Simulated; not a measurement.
# CH2I2: interaction energy of a dimer with the counterpoise correction, by script

How strongly do two molecules of CH2I2 bind, and how much of that is basis error? The task is the interaction energy of a dimer with the counterpoise correction, for CH2I2. SMILES: ICI.

All numbers are computed with an electronic-structure code, driven from Python. Level of theory: MP2/def2-SVP.

### 1 The system

Bond lengths: I1–C2 2.144 Å, C2–I3 2.094 Å, C2–H4 1.088 Å, C2–H5 1.106 Å. Angles: I1–C2–I3 105.6°, I1–C2–H4 113.3°, I1–C2–H5 111.4°, I3–C2–H4 106.5°, I3–C2–H5 109.5°, H4–C2–H5 110.2°.

The script holds or builds the structure itself.

### 2 The code

File dimer_ch2i2.py:

```python
"""Binding of a CH2I2 dimer at a trial geometry."""

import dft

FIRST = [
    ("I", (-0.5211, -1.0252, 1.6448)),
    ("C", (-0.1873, 0.1267, -0.133)),
    ("I", (1.8689, 0.0019, -0.5083)),
    ("H", (-0.415, 1.1836, -0.0097)),
    ("H", (-0.7456, -0.2871, -0.9936)),
]
SECOND = [
    ("I", (-0.3267, 5.4511, 1.8528)),
    ("C", (-0.5408, 3.3193, 1.9467)),
    ("I", (-2.1345, 2.9696, 3.259)),
    ("H", (0.326, 2.8185, 2.3733)),
    ("H", (-0.7791, 2.8928, 0.9543)),
]

def energy(atoms, ghosts=()):
    molecule = dft.Crystal.molecule()
    for symbol, xyz in atoms:
        molecule = molecule.atom(symbol, xyz)
    calc = (
        molecule.calculation()
        .basis(gaussian="def2-SVP")
        .correlation("mp2")
    )
    deck = calc.input()
    if ghosts:
        deck = deck.set(dft.key.basis.gaussian.ghost_atoms, [{"symbol": s, "position_ang": list(xyz)} for s, xyz in ghosts])
    return dft.Session.from_dict(deck).plan().execute().report["free_energy_ev"]

# monomers in their own basis and in the basis of the dimer
both = energy(FIRST + SECOND)
alone = energy(FIRST) + energy(SECOND)
ghosted = energy(FIRST, SECOND) + energy(SECOND, FIRST)
print(f"dimer {both:.6f} eV")
print(f"interaction, uncorrected   {(both - alone):8.3f} eV")
print(f"interaction, counterpoise  {(both - ghosted):8.3f} eV")
print(f"basis-set superposition    {(alone - ghosted):8.3f} eV")
```

### 3 The input behind the calls

The engine receives this input (first run):

```yaml
crystal:
  periodic: [false, false, false]
  atoms:
    - { symbol: I, position_ang: [-0.5211, -1.0252, 1.6448] }
    - { symbol: C, position_ang: [-0.1873, 0.1267, -0.133] }
    - { symbol: I, position_ang: [1.8689, 0.0019, -0.5083] }
    - { symbol: H, position_ang: [-0.415, 1.1836, -0.0097] }
    - { symbol: H, position_ang: [-0.7456, -0.2871, -0.9936] }
    - { symbol: I, position_ang: [-0.3267, 5.4511, 1.8528] }
    - { symbol: C, position_ang: [-0.5408, 3.3193, 1.9467] }
    - { symbol: I, position_ang: [-2.1345, 2.9696, 3.259] }
    - { symbol: H, position_ang: [0.326, 2.8185, 2.3733] }
    - { symbol: H, position_ang: [-0.7791, 2.8928, 0.9543] }
basis:
  gaussian:
    orbitals: def2-SVP
correlation:
  method: mp2
```

### 4 Running it

Run with:

```console
$ python dimer_ch2i2.py
```

What it wrote:

```text
dimer -34431.492566 eV
interaction, uncorrected     -0.031 eV
interaction, counterpoise     0.021 eV
basis-set superposition       0.052 eV
```

Run time: 25 s. Hardware: 1 thread of Arm Neoverse V2, shared host; peak memory 0.53 GiB.

### 5 What changed from run to run

The engine's inputs for some of the other runs:

Run 2, against run 1:

```diff
@@ -9,5 +8,0 @@
-    - { symbol: I, position_ang: [-0.3267, 5.4511, 1.8528] }
-    - { symbol: C, position_ang: [-0.5408, 3.3193, 1.9467] }
-    - { symbol: I, position_ang: [-2.1345, 2.9696, 3.259] }
-    - { symbol: H, position_ang: [0.326, 2.8185, 2.3733] }
-    - { symbol: H, position_ang: [-0.7791, 2.8928, 0.9543] }
```

Run 3, against run 1:

```diff
@@ -4,5 +3,0 @@
-    - { symbol: I, position_ang: [-0.5211, -1.0252, 1.6448] }
-    - { symbol: C, position_ang: [-0.1873, 0.1267, -0.133] }
-    - { symbol: I, position_ang: [1.8689, 0.0019, -0.5083] }
-    - { symbol: H, position_ang: [-0.415, 1.1836, -0.0097] }
-    - { symbol: H, position_ang: [-0.7456, -0.2871, -0.9936] }
```

Run 5, against run 1:

```diff
@@ -4,5 +3,0 @@
-    - { symbol: I, position_ang: [-0.5211, -1.0252, 1.6448] }
-    - { symbol: C, position_ang: [-0.1873, 0.1267, -0.133] }
-    - { symbol: I, position_ang: [1.8689, 0.0019, -0.5083] }
-    - { symbol: H, position_ang: [-0.415, 1.1836, -0.0097] }
-    - { symbol: H, position_ang: [-0.7456, -0.2871, -0.9936] }
@@ -16,0 +12,6 @@
+    ghost_atoms:
+      - { symbol: I, position_ang: [-0.5211, -1.0252, 1.6448] }
+      - { symbol: C, position_ang: [-0.1873, 0.1267, -0.133] }
+      - { symbol: I, position_ang: [1.8689, 0.0019, -0.5083] }
+      - { symbol: H, position_ang: [-0.415, 1.1836, -0.0097] }
+      - { symbol: H, position_ang: [-0.7456, -0.2871, -0.9936] }
```

### 6 What each run gave

From the records of these 5 runs:

```
run  system  ghost atoms  energy (eV)  iterations in all  CPU time (s)
  1  C2H4I4      not set  -34431.4926                 14            12
  2   CH2I2      not set  -17215.7306                 14           1.4
  3   CH2I2      not set  -17215.7307                 14           1.4
  4   CH2I2  a list of 5  -17215.7569                 14             5
  5   CH2I2  a list of 5  -17215.7563                 14             5
```

Totals carry meaning only in balanced differences at one level of theory.

### 7 Outcome

```
                        quantity      value
 interaction energy, uncorrected  -0.031 eV
interaction energy, counterpoise   0.021 eV
                   runs compared          5
```

What this shows: The counterpoise correction turns the binding into repulsion: what looked like attraction was the basis set's error. Uncorrected it is -0.031 eV, with the counterpoise correction 0.021 eV; the difference, 0.052 eV, is the superposition error. The sign changes with the correction, so this basis doesn't settle it. What to keep in mind:
- The dimer is a generated trial pose of unrelaxed monomers, not a minimum, so the figure is no binding energy, and the basis set is small.
- def2 sets replace the cores of elements past krypton by effective core potentials.
